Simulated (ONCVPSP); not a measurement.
# Iodine: generating and testing an ONCV potential

Do these settings give a usable potential? It is generated, then checked for transferability, scattering, ghosts and hardness.

Method: ONCVPSP 4.0.1, LDA (Perdew-Wang 92), scalar-relativistic.

## 1. The design

Typed settings, in words:

- element: iodine (I, Z = 53)
- type: optimised norm-conserving Vanderbilt (ONCV)
- frozen core: [Kr] 4d10
- valence charge: 7
- reference configuration: 5s1.5 5p5.5
- partial waves: 5s: rc 1.45 bohr, ncon 3, nbas 6, qcut 4.3 1/bohr, local; 5p: rc 2.00 bohr, ncon 4, nbas 8, qcut 3.4 1/bohr, 3 projectors, debl 2.2 Ha
- local potential: the s channel
- core correction: polynomial model core, fcfact 0.25

The nodes and maxima of the atom's own shells, from an earlier all-electron run, set the scale for the radii.

All-electron outer shells of the reference configuration (LDA (PZ), scalar-relativistic, ld1.x):

| shell | level (eV) | outermost node (bohr) | outermost maximum (bohr) |
| --- | --- | --- | --- |
| 4p | -128.01 | 0.37 | 0.72 |
| 4d | -50.98 | 0.35 | 0.78 |
| 5s | -18.02 | 0.88 | 1.70 |
| 5p | -7.51 | 0.96 | 2.00 |

## 2. Generation

I.dat reads:

```
# ATOM AND REFERENCE CONFIGURATION
# atsym  z   nc   nv     iexc    psfile
  I 53.00    9    2  -001012      upf
#
#   n    l    f
    1    0    2.00
    2    0    2.00
    2    1    6.00
    3    0    2.00
    3    1    6.00
    3    2   10.00
    4    0    2.00
    4    1    6.00
    4    2   10.00
    5    0    1.50
    5    1    5.50
#
# PSEUDOPOTENTIAL AND OPTIMIZATION
# lmax
    1
#
#   l,   rc,      ep,       ncon, nbas, qcut
    0    1.45    0.00    3    6    4.30
    1    2.00    0.00    4    8    3.40
#
# LOCAL POTENTIAL
# lloc, lpopt,  rc(5),   dvloc0
    0    5    1.45    0.00
#
# VANDERBILT-KLEINMAN-BYLANDER PROJECTORs
# l, nproj, debl
    0    0    0.60
    1    3    2.20
#
# MODEL CORE CHARGE
# icmod, fcfact, rcfact
    1    0.25    0.00
#
# LOG DERIVATIVE ANALYSIS
# epsh1, epsh2, depsh
   -2.00    5.00    0.02
#
# OUTPUT GRID
# rlmax, drl
    6.00    0.01
#
# TEST CONFIGURATIONS
# ncnf
    4
# nvcnf
#   n    l    f
    2
    5    0    2.00
    5    1    5.00
#
    2
    5    0    2.00
    5    1    4.00
#
    2
    5    0    2.00
    5    1    3.00
#
    2
    5    0    2.00
    5    1    4.50
#
```

Command:

```sh
$ oncvpsp.x < I.dat > I.out
```

Output in I.out (without the consistency checks and plot data):

```text
ONCVPSP  (Optimized Norm-Conservinng Vanderbilt PSeudopotential)
scalar-relativistic version 4.0.1

#   n    l    f        energy (Ha)
    1    0    2.00    -1.2108548E+03
    2    0    2.00    -1.8713869E+02
    2    1    6.00    -1.6806048E+02
    3    0    2.00    -3.7772873E+01
    3    1    6.00    -3.1589992E+01
    3    2   10.00    -2.2303661E+01
    4    0    2.00    -6.6458874E+00
    4    1    6.00    -4.7044724E+00
    4    2   10.00    -1.8737333E+00
    5    0    1.50    -6.6225345E-01
    5    1    5.50    -2.7580037E-01

Reference configufation results
  iterations    25
  all-electron total energy (Ha)   -7.11041972D+03

Begin loop to  construct optimized pseudo wave functions
and semi-local pseudopoentials for all angular momenta

Calculating optimized projector #   1

 for l=   0

    Fraction of norm inside rc  0.217361
    Optimizing pswf for qcut=   4.29 a_B^-1,  ecut=   9.20 Ha
    Residual kinetic energy error=  1.43D-03 Ha

    Energy error per electron        Cutoff
         Ha          eV             Ha
         0.01000     0.27211        6.20
         0.00100     0.02721       22.14
         0.00010     0.00272       66.48

   Wellstate for l =  1  n =  7
     eigenvalue =   1.9242
     asymptotic potential =   2.4242
     half-point radius =  4.2595

   Wellstate for l =  1  n =  8
     eigenvalue =   4.1242
     asymptotic potential =   4.6242
     half-point radius =  3.9291

Calculating optimized projector #   1

 for l=   1

    Fraction of norm inside rc  0.349908
    Optimizing pswf for qcut=   3.40 a_B^-1,  ecut=   5.77 Ha
    Residual kinetic energy error=  4.03D-03 Ha

    Energy error per electron        Cutoff
         Ha          eV             Ha
         0.01000     0.27211        2.85
         0.00100     0.02721       14.46
         0.00010     0.00272       45.84
         0.00001     0.00027       53.27

Calculating optimized projector #   2

 for l=   1

    Fraction of norm inside rc  0.115074
    Optimizing pswf for qcut=   3.40 a_B^-1,  ecut=   5.77 Ha
    Residual kinetic energy error=  1.92D-02 Ha

    Energy error per electron        Cutoff
         Ha          eV             Ha
         0.01000     0.27211        6.67
         0.00100     0.02721       16.28
         0.00010     0.00272       44.81
         0.00001     0.00027       68.86

Calculating optimized projector #   3

 for l=   1

    Fraction of norm inside rc  0.094358
    Optimizing pswf for qcut=   3.40 a_B^-1,  ecut=   5.77 Ha
    Residual kinetic energy error=  8.34D-02 Ha

    Energy error per electron        Cutoff
         Ha          eV             Ha
         0.01000     0.27211       16.08
         0.00100     0.02721       69.29
         0.00010     0.00272       85.21
         0.00001     0.00027       95.94

Construct Vanderbilt / Kleinmman-Bylander projectors

B matrix Hermiticity error, ll=   1
   1   2   -1.5203E-04
   1   3    2.6798E-04
   2   3    1.3361E-04

  Orthonormal projector coefficients -4.4906E+01  1.1681E+01  1.4277E+00

Model core correction analysis
  based on d2Exc/dn_idn_j

d2excae - all-electron derivatives

   -1.432590D-02   -8.984849D-03
   -8.985170D-03   -5.905459D-03

d2excps - pseudofunction derivatives with no core correction

   -2.533191D-02   -1.471819D-02
   -1.472008D-02   -8.930585D-03

rms 2nd derivative error    7.000784E-03

Polynomial model core charge

d2excps - pseudofunction derivatives with core correction

   -1.543453D-02   -9.558140D-03
   -9.558481D-03   -6.156410D-03

rms 2nd derivative error    6.980988E-04

Pseudoatom total energy  -11.467491

Diagnostic tests using Vanderbilt-Kleinman-Bylander pseudopotentials
  1 or more projectors used as specified by nproj input data

   l    rcore       rmatch      e in        delta e   norm test  slope test

   0   1.4549954   1.4991723  -0.6622534  -0.0000581   0.9999565   1.0002359

   1   2.0097988   2.0708207  -0.2758004  -0.0000001   1.0000286   1.0000991
   1   2.0097988   2.0708207   1.9241996   0.0000019   1.0002680   1.0002680
   1   2.0097988   2.0708207   4.1241996   0.0001020   1.0003317   1.0003317

 Testing for bound ghosts
   n   l    E NL Schr. Eq   E Basis Diag.   E Cutoff

       1                       -1.705933     97.43  WARNING - GHOST(-)
   2   1       -0.275800       -0.269950     97.43

 Testing for highly-localized positive-energy ghosts
       l    <radius>/rc     E Basis Diag.   E Cutoff

       1        0.871712       44.272321     97.43  WARNING - GHOST(+)

Test configuration 0

   n   l     f        eae           eps        diff
   1   0  2.0000-1210.85482921
   2   0  2.0000 -187.13869278
   2   1  6.0000 -168.06047995
   3   0  2.0000  -37.77287274
   3   1  6.0000  -31.58999161
   3   2 10.0000  -22.30366103
   4   0  2.0000   -6.64588736
   4   1  6.0000   -4.70447239
   4   2 10.0000   -1.87373335
   5   0  1.5000   -0.66225345   -0.66231156   -5.81D-05
   5   1  5.5000   -0.27580037   -0.27580047   -1.04D-07

    Total energies and differences
      AE_ref= -7.11041972D+03  AE_tst= -7.11041972D+03  dif=  0.00D+00
      PS_ref= -1.14674913D+01  PS_tst= -1.14674913D+01  dif=  1.69D-13
      PSP excitation error= -1.69D-13

Test configuration 1

   n   l     f        eae           eps        diff
   1   0  2.0000-1210.82920821
   2   0  2.0000 -187.11327374
   2   1  6.0000 -168.03520350
   3   0  2.0000  -37.74709384
   3   1  6.0000  -31.56424280
   3   2 10.0000  -22.27793100
   4   0  2.0000   -6.62070386
   4   1  6.0000   -4.67951068
   4   2 10.0000   -1.84967623
   5   0  2.0000   -0.64870042   -0.64858311    1.17D-04
   5   1  5.0000   -0.26602151   -0.26597645    4.51D-05

    Total energies and differences
      AE_ref= -7.11041972D+03  AE_tst= -7.11061200D+03  dif= -1.92D-01
      PS_ref= -1.14674913D+01  PS_tst= -1.16597755D+01  dif= -1.92D-01
      PSP excitation error=  4.74D-06

Test configuration 2

   n   l     f        eae           eps        diff
   1   0  2.0000-1211.18599300
   2   0  2.0000 -187.46823177
   2   1  6.0000 -168.39039525
   3   0  2.0000  -38.10121013
   3   1  6.0000  -31.91838225
   3   2 10.0000  -22.63207193
   4   0  2.0000   -6.97304275
   4   1  6.0000   -5.03157822
   4   2 10.0000   -2.20059026
   5   0  2.0000   -0.97462624   -0.97479611   -1.70D-04
   5   1  4.0000   -0.57095122   -0.57104409   -9.29D-05

    Total energies and differences
      AE_ref= -7.11041972D+03  AE_tst= -7.11019675D+03  dif=  2.23D-01
      PS_ref= -1.14674913D+01  PS_tst= -1.12444037D+01  dif=  2.23D-01
      PSP excitation error= -1.15D-04

Test configuration 3

   n   l     f        eae           eps        diff
   1   0  2.0000-1211.59354103
   2   0  2.0000 -187.87245793
   2   1  6.0000 -168.79503237
   3   0  2.0000  -38.50381889
   3   1  6.0000  -32.32103073
   3   2 10.0000  -23.03474048
   4   0  2.0000   -7.37213178
   4   1  6.0000   -5.43012489
   4   2 10.0000   -2.59702815
   5   0  2.0000   -1.33479841   -1.33576327   -9.65D-04
   5   1  3.0000   -0.90861014   -0.90920921   -5.99D-04

    Total energies and differences
      AE_ref= -7.11041972D+03  AE_tst= -7.10945957D+03  dif=  9.60D-01
      PS_ref= -1.14674913D+01  PS_tst= -1.05067138D+01  dif=  9.61D-01
      PSP excitation error= -6.27D-04

Test configuration 4

   n   l     f        eae           eps        diff
   1   0  2.0000-1211.00060543
   2   0  2.0000 -187.28393259
   2   1  6.0000 -168.20595833
   3   0  2.0000  -37.91742059
   3   1  6.0000  -31.73457917
   3   2 10.0000  -22.44826629
   4   0  2.0000   -6.79034066
   4   1  6.0000   -4.84904260
   4   2 10.0000   -2.01874345
   5   0  2.0000   -0.80673745   -0.80671531    2.21D-05
   5   1  4.5000   -0.41381587   -0.41380731    8.56D-06

    Total energies and differences
      AE_ref= -7.11041972D+03  AE_tst= -7.11044251D+03  dif= -2.28D-02
      PS_ref= -1.14674913D+01  PS_tst= -1.14902532D+01  dif= -2.28D-02
      PSP excitation error= -2.78D-05
```

Wall time 3.1 s (1 thread, shared host).

All-electron and pseudo partial waves u(r) = r·R(r), from the program's wave files:

```tsv
r (bohr)	5p AE	5p PS
0.100	-0.0677	0.0038
0.200	0.2073	0.0145
0.300	0.1381	0.0308
0.400	-0.0891	0.0521
0.500	-0.2705	0.0789
0.600	-0.3412	0.1125
0.700	-0.3111	0.1534
0.800	-0.2146	0.2004
0.900	-0.0837	0.2512
1.000	0.0577	0.3032
1.100	0.1945	0.3556
1.200	0.3181	0.4088
1.300	0.4244	0.4642
1.400	0.5121	0.5216
1.500	0.5818	0.5781
1.600	0.6347	0.6289
1.700	0.6727	0.6694
1.800	0.6978	0.6968
1.900	0.7118	0.7117
2.000	0.7166	0.7165
2.100	0.7137	0.7137
2.200	0.7047	0.7047
2.300	0.6909	0.6908
2.400	0.6732	0.6731
2.500	0.6526	0.6526
2.600	0.6299	0.6298
```

Densities times 4π (e/bohr³); a dash where the program caps the true core:

```tsv
r (bohr)	pseudo valence	true core	model core
0.100	0.007911	–	11.41
0.300	0.06225	–	11.28
0.500	0.171	–	10.66
0.700	0.3822	–	9.284
0.900	0.6686	–	7.238
1.100	0.9203	10.65	4.912
1.300	1.114	3.906	2.812
1.500	1.242	1.418	1.321
1.700	1.212	0.5207	0.5198
1.900	1.04	0.1946	0.1946
2.100	0.8215	0.07402	0.07402
2.300	0.6195	0.02861	0.02861
2.500	0.4539	0.01121	0.01121
```

## 3. Transferability, from the output's test configurations

The tests as a table, with energies relative to 5s1.5 5p5.5.

```tsv
valence configuration	charge	ΔE all-electron (eV)	error AE − PS (meV)
5s2 5p5	0	-5.232	+0.1
5s2 5p4	+1	6.067	-3.1
5s2 5p3	+2	26.127	-17
5s2 5p4.5	+0.5	-0.620	-0.8
```

## 4. Logarithmic derivatives

Taken from the files of the generation run. The phase is arctan(r·R′/R) of the radial function R, unwrapped, with energies in Ha. A pole is an energy at which the radial function vanishes at the test radius. The pseudo phase is shifted by a multiple of π to meet the all-electron one at the reference energy. Levels narrower than the energy grid can be missing from the poles. Where the grid stepped over a known ghost or core level, its pole and its step of π were put in at the level's energy. The last column is the largest difference on the grid between −0.5 and +0.5 Ha.

| channel | radius (bohr) | reference (Ha) | poles AE | poles PS | window around the reference with phases within 0.05 rad (Ha) | largest difference near zero (rad) |
| --- | --- | --- | --- | --- | --- | --- |
| s | 1.47 | -0.66 | none | 3.93 | below 3.0 | 0.020 |
| p | 2.03 | -0.28 | 1.72 | -1.71, 1.72 | above -1.7 | 0.000 |

Phases (rad) along the scan:

```tsv
E (Ha)	s AE	s PS	p AE	p PS
-1.98	0.834	0.806	1.127	4.274
-1.62	0.663	0.641	1.016	1.019
-1.26	0.416	0.404	0.815	0.816
-0.90	0.082	0.080	0.394	0.395
-0.54	-0.294	-0.295	-0.345	-0.345
-0.18	-0.624	-0.632	-0.928	-0.928
0.18	-0.866	-0.883	-1.210	-1.210
0.54	-1.034	-1.058	-1.357	-1.357
0.90	-1.152	-1.181	-1.447	-1.447
1.26	-1.237	-1.270	-1.510	-1.510
1.62	-1.301	-1.338	-1.559	-1.559
1.98	-1.352	-1.392	-1.601	-1.601
2.34	-1.392	-1.435	-1.642	-1.642
2.70	-1.425	-1.472	-1.684	-1.684
3.06	-1.453	-1.504	-1.734	-1.734
3.42	-1.478	-1.533	-1.798	-1.798
3.78	-1.499	-1.560	-1.897	-1.897
4.14	-1.518	-1.585	-2.076	-2.076
4.50	-1.536	-1.610	-2.493	-2.492
4.86	-1.552	-1.636	-3.393	-3.392
```

## 5. Convergence and ghost test

From the same output: the cutoffs (Ha) at which the residual kinetic energy of the hardest occupied pseudo-wave falls to 1 and 0.1 mHa per electron are 22 Ha and 66 Ha.

The program's own ghost test: GHOST(-) flagged for p at -46.4 eV; GHOST(+) flagged for p at 1204.7 eV.

Cutoff (Ha) at which the first wave of each channel reaches a given error (Ha per electron):

```tsv
error	s	p
1.0e-02	6.2	2.8
3.2e-03	7.6	6.3
1.0e-03	22.1	14.5
3.2e-04	43.7	38.1
1.0e-04	66.5	45.8
3.2e-05	95.7	50.0
```

## 6. What came out

```
                                                quantity                 value
  cutoffs for 1 and 0.1 mHa per electron, occupied waves       22 Ha and 66 Ha
                                            bound ghosts        p at -46.42 eV
                                          GHOST(+) flags          p at 1205 eV
                            largest test error (AE − PS)  -17 meV, for 5s2 5p3
largest phase difference near zero energy, channels read             0.020 rad
 rms error of d²Exc/dn², without and with the model core     7.00 and 0.70 mHa
```

**Reading.** It has a bound ghost (p), a state that the atom doesn't have, and that rules the file out. The worst unpolarised test, 5s2 5p3, is off by 17 meV on 26.1 eV; by total energies transferability rates as good. Atomic tests can pass in spite of a ghost, since they solve only for the levels asked. It counts as of middling hardness, with 22 Ha needed at the looser tolerance. The tighter tolerance needs 66 Ha, and converged work needs a cutoff nearer that. At the looser tolerance the 5s wave is the slowest; 5p needs 14 Ha. Near zero energy the phases of the channels with partial waves agree within 0.020 rad. The pseudo curves have a pole with no partner nearby in the atom's: p at -1.71 Ha. The program also flags highly localised states, GHOST(+) (p). All of this concerns the isolated atom, not yet a solid.
